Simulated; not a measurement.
# Li6CaN2: a trial structure relaxed, part 3 of 3

Aim: relax a trial structure of Li6CaN2 and see where it ends.

DFT PBE, scalar-relativistic, plane waves, PAW. The steps go on from the part before.

### Step 6. Relaxation on the finer mesh

The end of the coarse run is made exact in the group found at a tolerance of 0.06 Å and reduced to its primitive cell.

input.yaml

```yaml
crystal:
  lattice:
    - [5.4291382537, 0.0, 0.0]
    - [-2.7145691268, 4.7017716483, 0.0]
    - [0.0, 0.0, 5.128443439]
  atoms:
    - { symbol: Li, position: [0.0039220438, 0.5019610219, 0.262172925] }
    - { symbol: Li, position: [0.4980389781, 0.5019610219, 0.262172925] }
    - { symbol: Li, position: [0.4980389781, 0.9960779562, 0.262172925] }
    - { symbol: Li, position: [0.0039220438, 0.5019610219, 0.737827075] }
    - { symbol: Li, position: [0.4980389781, 0.5019610219, 0.737827075] }
    - { symbol: Li, position: [0.4980389781, 0.9960779562, 0.737827075] }
    - { symbol: Ca, position: [0.0, 0.0, 0.0] }
    - { symbol: "N", position: [0.3333333333, 0.6666666667, 0.5] }
    - { symbol: "N", position: [0.6666666667, 0.3333333333, 0.0] }
basis:
  ecutwfc: 420
kpoints:
  mp_grid: { grid: [12, 12, 8] }
hamiltonian:
  xc: pbe
scf:
  occupations: { method: gaussian, width: 0.1 }
output:
  forces: true
  stress: true
  eigenvalues: true
relax:
  adjacent_minimum: "off"
  f_tol: 0.01
  max_steps: 80
  cell: { stress_tol: 0.05 }
```

Command:

```sh
$ dft run input.yaml --threads 1 --pin off --max-ram 2560MiB --backend cpu --events-out ev --progress --plain --runs-dir out
```

The program printed:

```text
Warning: RAYON_NUM_THREADS=1 ignored (pool sized by the plan → 1); use --threads N
Engine: dft, x86_64-unknown-linux-gnu
Pseudopotentials: kind: paw
Pseudopotential: Li, paw, valence charge 3, recommended cutoff 420 eV (normal), Li.paw
Pseudopotential: Ca, paw, valence charge 10, recommended cutoff 420 eV (normal), Ca.paw
Pseudopotential: N, paw, valence charge 5, recommended cutoff 420 eV (normal), N.paw
Functional definition: PBE
  parameter kappa = 0.804
  parameter beta = 0.06672455060314922
  exchange = pbe_x(kappa = kappa, mu = beta*pi^2/3)
  correlation = pbe_c(beta = beta)
Crystal: 9 atoms, lattice volume = 130.912 Å³
Basis set: ecut = 420 eV, 2555 PW (Γ), exchange–correlation on 80×80×72 points (8 copies of the dense FFT grid, shifted against one another)
Bands: 28, of which v1, the nominal top of the filled ones, is band 19 counted from 1 (18 counted from 0)
Symmetry: 12 space group operations
Space group: P-6m2 (ITA 187), of the structure as read, at distance tolerance 5.1e-5 Å
k-points: 95 of 1152 (time reversal used)
Non-local potential: Li, projectors of the file, l = 0: 3, l = 1: 2, l = 2: 1
Non-local potential: Ca, projectors of the file, l = 0: 3, l = 1: 2, l = 2: 2
Non-local potential: N, projectors of the file, l = 0: 2, l = 1: 2, l = 2: 1
PAW form: soft (Blöchl's): semilocal exchange-correlation on the pseudo side does not see the compensation charge
PAW one-centre angular grid: Li, 110 points (default); XC on 64 Gauss nodes
PAW one-centre angular grid: Ca, 110 points (default); XC on 64 Gauss nodes
PAW one-centre angular grid: N, 110 points (default); XC on 64 Gauss nodes
Initial density: superposition of atomic densities (neutral atoms: chi_scale 0, normalization atom), corrected by the library's trained network
Initial wavefunctions: pseudopotential atomic-orbital guess
Functional: x = pbe(κ = 0.804, μ = 0.2195149727645171), c = pbe(β = 0.06672455060314922)
SCF iter   1: F=—  HF=-3814.003328 eV  |F-HF|=—  |Δ(HF+E_count)|=         —  Δρ=9.75e-3  dr2=3.26e-1  ethr=1.77e-3  ⟨swp⟩=9.9  Hψ=15565  notcnv=0
preconditioner: auto → Kerker (q_TF=auto, 2.220 Å⁻¹)  [metal: Δε(μ)=0.009 eV  Ē_g=6.536 eV  σ=0.100 eV  W_gap=0.05  n_scr=20 (ndim 8)  ℏωp=13.8 eV  f_vac=0.000  D(μ)=3.18/eV (n_scr^D=20)]
SCF iter   2: F=—  HF=-3813.967223 eV  |F-HF|=—  |Δ(HF+E_count)|=   3.61e-2  Δρ=5.05e-3  dr2=1.09e-1  ethr=8.57e-4  ⟨swp⟩=1.0  Hψ=3428  notcnv=0
SCF iter   3: F=—  HF=-3813.949187 eV  |F-HF|=—  |Δ(HF+E_count)|=   1.80e-2  Δρ=1.29e-3  dr2=4.59e-3  ethr=2.86e-4  ⟨swp⟩=1.9  Hψ=2723  notcnv=0
SCF iter   4: F=—  HF=-3813.948471 eV  |F-HF|=—  |Δ(HF+E_count)|=   7.16e-4  Δρ=4.54e-4  dr2=3.72e-4  ethr=1.21e-5  ⟨swp⟩=2.0  Hψ=3181  notcnv=0
SCF iter   5: F=—  HF=-3813.948454 eV  |F-HF|=—  |Δ(HF+E_count)|=   1.74e-5  Δρ=1.65e-4  dr2=5.72e-5  ethr=9.80e-7  ⟨swp⟩=2.0  Hψ=3229  notcnv=0
SCF iter   6: F=—  HF=-3813.948471 eV  |F-HF|=—  |Δ(HF+E_count)|=   1.78e-5  Δρ=4.71e-5  dr2=5.61e-6  ethr=1.51e-7  ⟨swp⟩=1.3  Hψ=2787  notcnv=0  defer=221
SCF iter   7: F=—  HF=-3813.948471 eV  |F-HF|=—  |Δ(HF+E_count)|=   2.43e-8  Δρ=6.30e-6  dr2=1.38e-7  ethr=1.48e-8  ⟨swp⟩=2.0  Hψ=3178  notcnv=0  defer=223
SCF iter   8: F=-3813.948471 eV  HF=-3813.948471 eV  |F-HF|=5.22e-9  |Δ(HF+E_count)|=   1.44e-8  Δρ=1.71e-6  dr2=8.27e-9  ethr=2.63e-10  ⟨swp⟩=8.3  Hψ=9678  notcnv=0
SCF 1 converged in 8 iterations: F = -3813.948471 eV  dr2 = 8.27e-9
relax step   1: F+E_penalty+E_count = -3813.94847136 eV  Δ(F+E_penalty+E_count) = +0.000e0 eV  max|allowed force component| = 4.598e-2 eV/Å  Δτ_max = 0.0000 Å  P = +0.082 GPa  Ω = 130.912 Å³  (8 SCF iters, dr2 threshold 1.00e-7 eV, accepted)
Crystal: 9 atoms, lattice volume = 131.091 Å³
Basis set: ecut = 420 eV, 2579 PW (Γ), exchange–correlation on 80×80×72 points (8 copies of the dense FFT grid, shifted against one another)
Initial density: handed on by an earlier stage of this run
Initial wavefunctions: those handed on with the density
iter 1 solved again at ethr=1.19e-5 eV; its pass at ethr=3.10e-3 eV (dr2=4.51e-3 eV) is discarded
SCF iter   1: F=—  HF=-3813.950797 eV  |F-HF|=—  |Δ(HF+E_count)|=         —  Δρ=9.55e-4  dr2=4.56e-3  ethr=1.19e-5  ⟨swp⟩=2.0  Hψ=11161  notcnv=0
preconditioner: auto → Kerker (q_TF=auto, 2.220 Å⁻¹)  [metal: Δε(μ)=0.001 eV  Ē_g=6.662 eV  σ=0.100 eV  W_gap=0.01  n_scr=20 (ndim 8)  ℏωp=13.8 eV  f_vac=0.000  D(μ)=3.00/eV (n_scr^D=20)]
SCF iter   2: F=—  HF=-3813.950192 eV  |F-HF|=—  |Δ(HF+E_count)|=   6.04e-4  Δρ=5.92e-4  dr2=2.08e-3  ethr=1.19e-5  ⟨swp⟩=1.0  Hψ=2660  notcnv=0
SCF iter   3: F=—  HF=-3813.949636 eV  |F-HF|=—  |Δ(HF+E_count)|=   5.57e-4  Δρ=1.03e-4  dr2=3.14e-5  ethr=5.46e-6  ⟨swp⟩=1.9  Hψ=2958  notcnv=0
SCF iter   4: F=—  HF=-3813.949647 eV  |F-HF|=—  |Δ(HF+E_count)|=   1.17e-5  Δρ=2.74e-5  dr2=1.63e-6  ethr=8.26e-8  ⟨swp⟩=2.1  Hψ=3354  notcnv=0
SCF iter   5: F=—  HF=-3813.949647 eV  |F-HF|=—  |Δ(HF+E_count)|=   9.27e-8  Δρ=7.89e-6  dr2=2.02e-7  ethr=4.28e-9  ⟨swp⟩=1.0  Hψ=2669  notcnv=0
SCF iter   6: F=-3813.949647 eV  HF=-3813.949647 eV  |F-HF|=3.36e-9  |Δ(HF+E_count)|=   3.60e-9  Δρ=2.06e-6  dr2=1.17e-8  ethr=3.48e-10  ⟨swp⟩=4.3  Hψ=7507  notcnv=0
SCF 2 converged in 6 iterations: F = -3813.949647 eV  dr2 = 1.17e-8
relax step   2: F+E_penalty+E_count = -3813.94964741 eV  Δ(F+E_penalty+E_count) = -1.176e-3 eV  max|allowed force component| = 1.537e-2 eV/Å  Δτ_max = 0.0103 Å  P = +0.076 GPa  Ω = 131.091 Å³  energy of the carried Pulay correction = -1.523e-4 eV  (6 SCF iters, dr2 threshold 1.32e-7 eV, accepted)
Crystal: 9 atoms, lattice volume = 131.265 Å³
iter 1 solved again at ethr=2.18e-6 eV; its pass at ethr=3.10e-3 eV (dr2=8.30e-4 eV) is discarded
SCF iter   1: F=—  HF=-3813.949754 eV  |F-HF|=—  |Δ(HF+E_count)|=         —  Δρ=5.58e-4  dr2=8.27e-4  ethr=2.18e-6  ⟨swp⟩=1.0  Hψ=10376  notcnv=0
preconditioner: auto → Kerker (q_TF=auto, 2.219 Å⁻¹)  [metal: Δε(μ)=0.006 eV  Ē_g=6.662 eV  σ=0.100 eV  W_gap=0.03  n_scr=20 (ndim 8)  ℏωp=13.8 eV  f_vac=0.000  D(μ)=3.04/eV (n_scr^D=20)]
SCF iter   2: F=—  HF=-3813.949670 eV  |F-HF|=—  |Δ(HF+E_count)|=   8.37e-5  Δρ=2.58e-4  dr2=2.24e-4  ethr=2.18e-6  ⟨swp⟩=1.0  Hψ=2660  notcnv=0
SCF iter   3: F=—  HF=-3813.949636 eV  |F-HF|=—  |Δ(HF+E_count)|=   3.41e-5  Δρ=4.06e-5  dr2=7.09e-6  ethr=5.89e-7  ⟨swp⟩=1.8  Hψ=2771  notcnv=0
SCF iter   4: F=—  HF=-3813.949650 eV  |F-HF|=—  |Δ(HF+E_count)|=   1.33e-5  Δρ=1.08e-5  dr2=2.65e-7  ethr=1.87e-8  ⟨swp⟩=2.2  Hψ=3253  notcnv=0
SCF iter   5: F=—  HF=-3813.949650 eV  |F-HF|=—  |Δ(HF+E_count)|=   5.83e-9  Δρ=3.11e-6  dr2=2.08e-8  ethr=6.96e-10  ⟨swp⟩=2.0  Hψ=3133  notcnv=0
SCF iter   6: F=-3813.949650 eV  HF=-3813.949650 eV  |F-HF|=5.67e-10  |Δ(HF+E_count)|=  9.50e-10  Δρ=7.75e-7  dr2=1.74e-9  ethr=4.20e-11  ⟨swp⟩=4.0  Hψ=7148  notcnv=0
SCF 3 converged in 6 iterations: F = -3813.949650 eV  dr2 = 1.74e-9
relax step   3: F+E_penalty+E_count = -3813.94964965 eV  Δ(F+E_penalty+E_count) = -2.242e-6 eV  max|allowed force component| = 4.161e-3 eV/Å  Δτ_max = 0.0016 Å  P = +0.017 GPa  Ω = 131.265 Å³  energy of the carried Pulay correction = -3.001e-4 eV  (6 SCF iters, dr2 threshold 1.60e-8 eV, accepted)
Initial wavefunctions: pseudopotential atomic-orbital guess (no wavefunctions were taken with the density)
iter 1 solved again at ethr=2.57e-6 eV; its pass at ethr=3.10e-3 eV (dr2=9.77e-4 eV) is discarded
SCF iter   1: F=—  HF=-3813.949916 eV  |F-HF|=—  |Δ(HF+E_count)|=         —  Δρ=3.60e-5  dr2=6.37e-8  ethr=2.57e-6  ⟨swp⟩=1.9  Hψ=19031  notcnv=0
eigensolver tolerance schedule: the retry pair's looser diagonalisation over-reported the residual by 15333.60 of it (diagonalisation noise at an unbounded share of the residual, at the tolerance the schedule requests for it); recorded, not acted on — ethr = c·dr2/N_el stays at c = 1.0e-1
preconditioner: auto → Kerker (q_TF=auto, 2.219 Å⁻¹)  [metal: Δε(μ)=0.005 eV  Ē_g=6.657 eV  σ=0.100 eV  W_gap=0.03  n_scr=20 (ndim 8)  ℏωp=13.8 eV  f_vac=0.000  D(μ)=3.03/eV (n_scr^D=20)]
SCF iter   2: F=—  HF=-3813.949947 eV  |F-HF|=—  |Δ(HF+E_count)|=   3.16e-5  Δρ=1.82e-5  dr2=1.42e-8  ethr=1.68e-10  ⟨swp⟩=3.1  Hψ=5519  notcnv=0
SCF iter   3: F=—  HF=-3813.949951 eV  |F-HF|=—  |Δ(HF+E_count)|=   4.24e-6  Δρ=1.46e-6  dr2=4.93e-10  ethr=3.73e-11  ⟨swp⟩=2.7  Hψ=4457  notcnv=0
iter 4 did not close the SCF: its close was put off for the readings that it lacked (scf_convergence_deferred on its scf_iter line)
SCF iter   4: F=-3813.949951 eV  HF=-3813.949951 eV  |F-HF|=1.38e-10  |Δ(HF+E_count)|=   2.18e-8  Δρ=2.52e-7  dr2=8.40e-11  ethr=1.30e-12  ⟨swp⟩=2.0  Hψ=3307  notcnv=0
iter 5 did not close the SCF: its close was put off for the readings that it lacked (scf_convergence_deferred on its scf_iter line)
SCF iter   5: F=-3813.949951 eV  HF=-3813.949951 eV  |F-HF|=8.19e-12  |Δ(HF+E_count)|=  1.51e-10  Δρ=7.28e-8  dr2=1.65e-11  ethr=1.00e-12  ⟨swp⟩=1.0  Hψ=2660  notcnv=0
iter 6 did not close the SCF: its close was put off for the readings that it lacked (scf_convergence_deferred on its scf_iter line)
SCF iter   6: F=-3813.949951 eV  HF=-3813.949951 eV  |F-HF|=0.00e0  |Δ(HF+E_count)|=  1.23e-11  Δρ=1.76e-8  dr2=4.50e-13  ethr=1.00e-12  ⟨swp⟩=1.0  Hψ=2660  notcnv=0
iter 7 did not close the SCF: its close was put off for the readings that it lacked (scf_convergence_deferred on its scf_iter line)
SCF iter   7: F=-3813.949951 eV  HF=-3813.949951 eV  |F-HF|=0.00e0  |Δ(HF+E_count)|=  4.55e-13  Δρ=3.22e-9  dr2=2.47e-14  ethr=1.00e-12  ⟨swp⟩=1.0  Hψ=2660  notcnv=0
SCF iter   8: F=-3813.949951 eV  HF=-3813.949951 eV  |F-HF|=9.09e-13  |Δ(HF+E_count)|=    0.00e0  Δρ=1.35e-9  dr2=3.54e-15  ethr=1.00e-12  ⟨swp⟩=1.0  Hψ=5700  notcnv=0
SCF 4 converged in 8 iterations: F = -3813.949951 eV  dr2 = 3.54e-15
relax step   4: F+E_penalty+E_count = -3813.94995140 eV  Δ(F+E_penalty+E_count) = -3.018e-4 eV  max|allowed force component| = 4.167e-3 eV/Å  Δτ_max = 0.0000 Å  P = +0.021 GPa  Ω = 131.265 Å³  stress off target by 2.41e-2 GPa  SCF on the basis re-selected at this cell (its energy is not comparable with the rows above)  (8 SCF iters)
basis re-selected at this cell: Δ(F+E_penalty+E_count) = -3.018e-4 eV, ΔP = +0.004 GPa vs the last step (what re-selecting the basis moved, of the pressure what is left beyond the Pulay correction that the steps carried, after the strain that the cell walked since its last selection, with what the two solves' SCF thresholds leave and, on support functions, any second-order correction that the steps lacked; it is no measure of the basis error at this ecutwfc). This SCF's stress stands 2.41e-2 GPa from its target on what of the cell is left free (relax.cell.stress_tol is 5.00e-2 GPa) and its largest allowed force component is 4.17e-3 eV/Å (relax.f_tol is 1.00e-2 eV/Å): within both
SCF converged after 8 iterations
Free energy (F): -3813.949951 eV
Harris-Foulkes:  -3813.949951 eV  (|F-HF|=9.09e-13)
Internal energy: -3813.934802 eV  (E = F + TS)
E sigma→0 (E₀):  -3813.942377 eV
Entropy (-TS):   -0.015149 eV (-1.683 meV/atom)
Fermi energy:    4.443200 eV
--- Per-component energies (eV) ---
  E_band       = -698.504605
  E_kinetic    = 665.939263
  E_local      = -2123.433841  (includes V_loc(G=0)·N_el)
  E_nonlocal   = -42.928028
  E_hartree    = 692.300336
  E_xc         = -321.100492
  E_vxc        = -405.907204  (∫ρ·V_xc dr)
  E_paw        = -1237.531077  (= ΣΔE_a)
  E_vpaw       = -176.775728  (= ΣTr[D̂ρ^β])
  E_aug_tail   = 0.000260  (compensation charges beyond the density's cutoff)
  E_ewald      = -1447.181223
  E_smearing   = -0.015149  (= −TS)
  E_closure    = 0.000000  (closes the sum)
  Σ components = -3813.949951   (vs F -3813.949951, Δ=0.00e0)
--- Forces (eV/Å), atoms counted from 1 ---
  atom   1  Li    -0.00360896    -0.00208363    -0.00232685
  atom   2  Li     0.00360896    -0.00208363    -0.00232685
  atom   3  Li     0.00000000     0.00416727    -0.00232685
  atom   4  Li    -0.00360896    -0.00208363     0.00232685
  atom   5  Li     0.00360896    -0.00208363     0.00232685
  atom   6  Li     0.00000000     0.00416727     0.00232685
  atom   7  Ca    -0.00000000     0.00000000     0.00000000
  atom   8  N     -0.00000000     0.00000000     0.00000000
  atom   9  N     -0.00000000    -0.00000000    -0.00000000
  max |Σ_I F_I| component: 2.56e-17 eV/Å
--- Stress (GPa, compression-positive) ---
        0.024148       0.000000       0.000000
       -0.000000       0.024148       0.000000
        0.000000       0.000000       0.013924
  P = ⅓ Tr σ = 0.0207 GPa (0.207 kbar)
--- Band table (eV; the first three rows and the last of 95) ---
  k-point 0: bands = ["-41.4685", "-41.4284", "-41.4284", "-41.4187", "-41.3840", "-41.3840", "-38.3530", "-19.3963", "-19.3531", "-19.3531", "-8.8485", "-8.4357", "1.3347", "1.3347", "1.6450", "2.1345", "2.1669", "2.1669", "2.2401", "3.3998", "5.4904", "5.4904", "5.6311", "5.6311", "6.5208", "7.1399", "7.1399", "8.7383"]
  k-point 1: bands = ["-41.4668", "-41.4270", "-41.4270", "-41.4204", "-41.3855", "-41.3855", "-38.3530", "-19.3967", "-19.3531", "-19.3531", "-8.8439", "-8.4366", "1.3518", "1.3518", "1.4403", "1.8512", "2.1567", "2.1567", "2.5910", "3.7076", "5.3796", "5.3796", "5.6776", "5.6776", "6.6070", "7.2361", "7.2361", "8.3505"]
  k-point 2: bands = ["-41.4622", "-41.4250", "-41.4230", "-41.4230", "-41.3895", "-41.3895", "-38.3530", "-19.3978", "-19.3530", "-19.3530", "-8.8328", "-8.4390", "1.1699", "1.3958", "1.3958", "1.4646", "2.1290", "2.1290", "3.1593", "4.2502", "5.2148", "5.2148", "5.6977", "5.6977", "6.7859", "7.4817", "7.4817", "7.6648"]
  k-point 94: bands = ["-41.4365", "-41.4302", "-41.4187", "-41.4145", "-41.4141", "-41.3982", "-38.3532", "-19.3998", "-19.3547", "-19.3535", "-8.7848", "-8.4308", "0.9409", "0.9483", "0.9590", "1.5249", "1.8070", "2.0151", "5.0977", "5.1766", "5.2163", "5.2202", "5.8661", "6.0966", "6.7518", "6.8144", "6.9289", "7.9370"]
--- Relaxed structure (3 steps of the walk, 3 accepted, 1 SCFs on fresh bases) ---
  F+E_penalty+E_count = -3813.94995140 eV   max|allowed force component| = 4.167e-3 eV/Å   (the final SCF, on the basis selected at the relaxed cell)
  cell:  # Å, volume = 131.2650 Å³
    - [5.440501729728549, -2.8927998822121287e-11, 1.7160534315274333e-35]
    - [-2.7202508648392225, 4.711612707292567, 6.281191502063045e-36]
    - [1.6210091824420692e-35, 1.6210091824420692e-35, 5.120832091965403]
  atoms:
    - { symbol: Li, position: [0.004796852210630198, 0.502398426105315, 0.26046723657839] }
    - { symbol: Li, position: [0.4976015738946849, 0.5023984261053148, 0.26046723657839] }
    - { symbol: Li, position: [0.49760157389468496, 0.9952031477893697, 0.26046723657839] }
    - { symbol: Li, position: [0.004796852210630198, 0.502398426105315, 0.7395327634216097] }
    - { symbol: Li, position: [0.4976015738946849, 0.5023984261053148, 0.7395327634216097] }
    - { symbol: Li, position: [0.49760157389468496, 0.9952031477893697, 0.7395327634216097] }
    - { symbol: Ca, position: [2.381972955379992e-20, 1.4613429015756202e-31, -3.582218210406707e-20] }
    - { symbol: N, position: [0.3333333333333333, 0.6666666666666665, 0.4999999999999999] }
    - { symbol: N, position: [0.6666666666666667, 0.33333333333333326, -3.5822182104067064e-20] }
```

Wall time 82 s (1 thread of Intel Xeon Platinum 8488C (Sapphire Rapids), shared host); peak memory 0.63 GiB.

Step by step:

| step | E - E(step 1) (eV/cell) | largest force component (eV/Å) | pressure (GPa) | volume (Å³) |
| --- | --- | --- | --- | --- |
| 1 | 0.0000 | 0.0460 | 0.08 | 130.91 |
| 2 | -0.0012 | 0.0154 | 0.08 | 131.09 |
| 3 | -0.0012 | 0.0042 | 0.02 | 131.27 |
| 4 | -0.0015 | 0.0042 | 0.02 | 131.27 |

Step 1 is the start. Step 4 repeats the geometry before it on a plane-wave basis chosen anew for that cell, so its energy need not be comparable with the rows above.

|  | before | after | change |
| --- | --- | --- | --- |
| a (Å) | 5.429 | 5.441 | +0.2 % |
| b (Å) | 5.429 | 5.441 | +0.2 % |
| c (Å) | 5.128 | 5.121 | -0.1 % |
| volume (Å³/atom) | 14.55 | 14.59 | +0.3 % |
| shortest distance (Å) | 1.971 | 1.975 | +0.2 % |
| space group (0.01 Å) | P-6m2 | P-6m2 | same |

Forces and stress were held to the start's 12 operations: a distortion of lower symmetry was not tested.

### Step 7. Results

What follows sums up all 3 parts. Changes of volume or cell count from the first structure of part 1.

| quantity | value |
| --- | --- |
| symmetry at the end (tolerance 0.05 Å) | space group P-6m2 (No. 187) |
| conventional cell | a = 5.441 Å, b = 5.441 Å, c = 5.121 Å, α = 90.00°, β = 90.00°, γ = 120.00° |
| volume | 14.59 Å³/atom |
| energy over the elements (uncorrected; H, N, O, F and Cl as molecules) | -0.10 eV/atom |
| gap on the mesh | none (metal) |

In words: The symmetry goes from space group P312 (No. 149) to space group P-6m2 (No. 187), and the volume per atom grows by 11.9 % from the first guess. A negative formation energy is needed for stability but isn't enough; other structures and compounds were not set against it here. No finished test with a distortion of lower symmetry is shown, so the end may be a saddle point. A spin-polarised run here lost its starting moments, which speaks against magnetism, though one start doesn't rule it out. Other magnetic orders were not searched.
